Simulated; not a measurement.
Runs of the program on GdO. The structure is hexagonal, space group P-6m2 (No. 187). The conventional cell has a = 3.113 Å, b = 3.113 Å, c = 3.038 Å, α = 90.00°, β = 90.00°, γ = 120.00°. Gd (site symmetry -6m2) is surrounded by 6 O at 2.35 Å. O (site symmetry -6m2) is surrounded by 6 Gd at 2.35 Å. The cell comes from a database or a generator and needn't be the stable form of this composition.

```csv
level,U,hubbard projectors,double counting,gap on the mesh (eV),pressure (GPa),moment (μB)
LDA,-,-,-,none,16.7,6.96
LDA+U,Gd f U = 8 eV,ortho-atomic (the default),fll (the default),none,21.9,7.50
LDA+U,Gd f U = 1 eV,ortho-atomic (the default),fll (the default),none,17.7,7.13
LDA+U,Gd f U = 2 eV,ortho-atomic (the default),fll (the default),none,(a),7.30
LDA+U,Gd f U = 4 eV,ortho-atomic (the default),fll (the default),none,20.1,7.43
LDA+U,Gd f U = 6 eV,ortho-atomic (the default),fll (the default),none,21.1,7.48
LDA+U,Gd f U = 5 eV,ortho-atomic (the default),fll (the default),none,20.6,7.46
LDA+U,Gd f U = 3 eV,ortho-atomic (the default),fll (the default),none,(b),7.38
```

Alike in all rows: task band structure; potentials or basis built-in PAW; spin collinear, ferromagnetic start; cell as given; k mesh 10 × 10 × 9; cutoff (eV) 420; smearing fermi-dirac 0.05 eV.

Estimate the missing entries.

(a) 18.6; (b) 19.4.

Caveats: spin-orbit coupling is left out, which moves the levels of the heavy elements; a cell with one magnetic atom can't hold antiferromagnetic order, which such compounds often take; the PAW data sets come from PBE, with cores solved anew for the run's functional, which leaves a small shift of forces and pressure; the magnetic or orbital state may not be the lowest (some runs); without U or exact exchange the f levels are misplaced, which can close gaps and shift moments and volumes (some runs).

A k mesh can miss the band edges, and the runs leave out spin-orbit coupling on Gd.

A gap of «none» marks a metal or a gap under the smearing width.

Runs at the PBE level aren't shown here.

Wall times with 2 atoms in the input: LDA+U band structure (7 runs), 10 to 12 s each; LDA band structure, 12 s. They ran on 2 threads of Arm Neoverse V1. Launch command: `dft run input.yaml --threads 2 --pin off --max-ram 5632MiB --backend cpu --events-out ev --progress --plain --runs-dir out`. This isn't a like-for-like benchmark. The hosts were shared with other jobs. The program was a development build.
